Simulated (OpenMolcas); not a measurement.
# V⁴⁺ among point charges: CASSCF levels and susceptibility

Aim: the splitting of the states of V⁴⁺ in the field of 4 point charges, its lowest levels with spin-orbit coupling and its magnetic susceptibility.

The numbers are computed with OpenMolcas 26.06 (state-averaged CASSCF, spin-orbit coupling by RASSI with atomic mean-field integrals), except any that are marked as measured or tabulated.

1 further run of the same task is left out (it didn't finish).

## Step 1: What is computed

| Property | Result |
| --- | --- |
| Species | V⁴⁺ (vanadium, Z = 23, 19 electrons) |
| Basis | ANO-RCC-VTZP [6s5p3d2f1g], 59 functions |
| Scalar Hamiltonian | DKH2, point nucleus |
| Inactive shells | 1s 2s 2p 3s 3p |
| Active space | 1 electron in 5 orbitals (3d) |
| Some configurations of this space | 3d |
| Orbitals | optimised for each spin and parity, averaged over all roots |

The outer shells:

3d
```
3d [↑ ][  ][  ][  ][  ]
```

The ion sits among 4 point charges of -3 e arranged as a square (D4h), 1.58 Å from the ion. The active orbitals were held to one l.

Each step is its own input file, run in one work folder so that later steps find the files of earlier ones. Labels, J, g values, rates, χT and fits are worked out afterwards by a script from the matrices that RASSI stores. The input lists half of the charges; inversion (Group=XYZ) makes the rest.

## Step 2: Basis and integrals

File a.inp:

```
&GATEWAY
Coord
1

V 0.0 0.0 0.0
Basis=ANO-RCC-VTZP
Group=XYZ
NoMove
AngMom=0.0 0.0 0.0
AMFI
XField
2 Angstrom 0
1.580000 0.000000 0.000000 -3.000000
0.000000 1.580000 0.000000 -3.000000
&SEWARD
```

Launch:

```bash
> OMP_NUM_THREADS=1 MOLCAS_MEM=1689 MOLCAS_PROJECT=a pymolcas a.inp > a.log
```

The log of the run:

```text
Basis set label: V.ANO-RCC...6S5P3D2F1G.

      Electronic valence basis set:
      ------------------
      Associated Effective Charge  23.000000 au
      Associated Actual Charge     23.000000 au
      Nuclear Model: Point charge

      Shell  nPrim  nBasis  Cartesian Spherical Contaminant
         s      21       6        X
         p      15       5        X
         d      10       3                 X
         f       6       2                 X
         g       4       1                 X
                  Relativistic Douglas-Kroll-Hess integrals:
                    - DKH order of Hamiltonian: 2
                    - DKH order of Properties : 0
                  Atomic mean-field integrals
```

## Step 3: Reference wave functions, doublets of even parity, 5 roots

File a.inp:

```
&RASSCF
FileOrb=start.orb
Symmetry=1
Spin=2
nActEl=1 0 0
Inactive=3 6
Ras2=5 0
CIRoot=5 5 1
SDav=5
CIMx=300
Iter=120 100
PrWF=0.3
OrbListing=Nothing
MaxOrb=0
SupSym
1
15 4 5 6 7 8 12 13 14 15 16 17 18 19 20 21
0
LevShft=1.5
>>> COPY $Project.JobIph JOB001
```

Launch:

```bash
> OMP_NUM_THREADS=1 MOLCAS_MEM=1689 MOLCAS_PROJECT=a pymolcas a.inp > a.log
```

start.orb holds the contracted functions of the basis, ordered by shell, or the orbitals of the step before.

The log of the run, cut to the lines that bear on the results:

```text
[...]
      Number of active orbitals                  5
[...]
      Spin quantum number                      0.5
[...]
      Active orbitals                            5   0
[...]
      Number of CSFs                             5
      Number of root(s) required                 5
[...]
      Convergence after 16 iterations
[...]
      Natural orbitals and occupation numbers for root  1
      sym 1:   0.000000   0.000000   1.000000   0.000000   0.000000
      Natural orbitals and occupation numbers for root  2
      sym 1:   0.000000   1.000000   0.000000  -0.000000   0.000000
      Natural orbitals and occupation numbers for root  3
      sym 1:   0.000000   0.000000   0.000000   1.000000   0.000000
::    RASSCF root number  1 Total energy:   -960.87032947
::    RASSCF root number  2 Total energy:   -960.86632452
::    RASSCF root number  3 Total energy:   -960.86632452
::    RASSCF root number  4 Total energy:   -960.75442240
::    RASSCF root number  5 Total energy:   -960.68583532
```

## Step 4: RASSI: spin-orbit coupling between the states

File a.inp:

```
&RASSI
NrOfJobIphs=1 5
1 2 3 4 5
IphNames
JOB001
EJob
SpinOrbit
DIPRint=1.0
SOCoupling=1000.0
Subsets=2
Property=9
'ANGMOM' 1 'ANGMOM' 2 'ANGMOM' 3 'MLTPL  1' 1 'MLTPL  1' 2 'MLTPL  1' 3
'AMFI' 1 'AMFI' 2 'AMFI' 3
SOProperty=3
'ANGMOM' 1 'ANGMOM' 2 'ANGMOM' 3
```

The log of the run, cut to the lines that bear on the results:

```text
SPIN-FREE ENERGIES:
  (Shifted by EMIN (a.u.) =       -960.8703294732)
 SF State       Relative EMIN(au)   Rel lowest level(eV)    D:o, cm**(-1)      L_eff
     1             0.0000000000        0.0000000000              0.0000         2.0
     2             0.0040049489        0.1089802111            878.9847         2.0
     3             0.0040049489        0.1089802111            878.9847         2.0
     4             0.1159070753        3.1539921935          25438.6626         2.0
     5             0.1844941562        5.0203417450          40491.7869         2.0
     Dipole printing threshold changed to   1.00000000E+00
Eigenvalues of complex Hamiltonian:
   -----------------------------------
  (Shifted by EMIN (a.u.) =       -960.8703294732)
 SO State       Relative EMIN(au)   Rel lowest level(eV)    D:o, cm**(-1)     J-value
     1            -0.0004085418        0.0000000000              0.0000         1.8
     2            -0.0004085418        0.0000000000              0.0000         1.8
     3             0.0039060279        0.1174054244            946.9386         2.2
     4             0.0039060279        0.1174054244            946.9386         2.2
     5             0.0045037880        0.1336713043           1078.1318         1.9
     6             0.0045037880        0.1336713043           1078.1318         1.9
     7             0.1158923997        3.1647098416          25525.1063         1.2
     8             0.1158923997        3.1647098416          25525.1063         1.2
     9             0.1845174554        5.0320927385          40586.5651         1.1
    10             0.1845174554        5.0320927385          40586.5651         1.1
Weights of the five most important spin-orbit-free states for each spin-orbit state.
[...]
```

Time for these steps: 8.1 s (1 thread of Arm Neoverse V2, shared host).

Spin-free states, with their symmetry labels:

| state | degeneracy | E (cm-1) | free-ion L (%) |
| --- | --- | --- | --- |
| 2A1 | 1 | 0 | D (100) |
| 2E | 2 | 879 | D (100) |
| 2B2 | 1 | 25439 | D (100) |
| 2B1 | 1 | 40492 | D (100) |

With spin-orbit coupling:

```json
{"E (cm-1)": "0.0", "Degeneracy": "2", "Label": "E1/2", "2S+1": "2", "g": "0.38 0.38 1.81"}
{"E (cm-1)": "946.9", "Degeneracy": "2", "Label": "E1/2", "2S+1": "2", "g": "0.19 1.62 1.62"}
{"E (cm-1)": "1078", "Degeneracy": "2", "Label": "E3/2", "2S+1": "2", "g": "0.01 0.01 4.00"}
{"E (cm-1)": "25525", "Degeneracy": "2", "Label": "E3/2", "2S+1": "2", "g": "1.87 2.02 2.02"}
{"E (cm-1)": "40587", "Degeneracy": "2", "Label": "E3/2", "2S+1": "2", "g": "2.01 2.01 2.14"}
```

Principal g values are given for doublets only; a zero marks a field direction without first-order Zeeman splitting.

Powder χT (cm³ K/mol): 0.11 at 2 K, 0.12 at 5 K, 0.12 at 10 K, 0.13 at 20 K, 0.15 at 50 K, 0.20 at 100 K, 0.24 at 150 K, 0.28 at 200 K, 0.33 at 250 K, 0.37 at 300 K.

Orbitals of the lowest block (energies include the constant potential of the surroundings):

| shell | space | energy (hartree) | mean occupation | ⟨r²⟩ (bohr²) |
| --- | --- | --- | --- | --- |
| 1s | inactive | -200.9287 | 2.000 | 0.00589 |
| 2s | inactive | -22.2872 | 2.000 | 0.110 |
| 2p | inactive | -18.1874 | 6.000 | 0.0915 |
| 3s | inactive | -1.1923 | 2.000 | 0.975 |
| 3p | inactive | 0.0439 | 6.000 | 1.13 |
| 3d | RAS2 |  | 1.000 | 1.58 |

## Step 5: Outcome

| quantity | value |
| --- | --- |
| method | CASSCF |
| spin-free ground state | 2A1, 1-fold in its orbital part |
| first state of the same spin within the active space | 2E at 879 cm⁻¹ |
| lowest level | 2-fold E1/2, g = 0.38, 0.38, 1.81 |
| next level | 946.9 cm⁻¹ |
| χT at 300 K | 0.37 cm³ K/mol |
| effective moment at 300 K | 1.72 μB |

**Reading.** The spin-free ground state (2A1) comes to 100 % from free-ion D terms and keeps the highest spin of the shell. χT at 300 K is 0.37, against 0.38 cm³ K/mol for the spin alone; near agreement at one temperature doesn't show that the orbital moment is quenched. The field of point charges can differ much from that of real complexes. Point charges carry no covalency, so the field is a model and not that of real ligands.
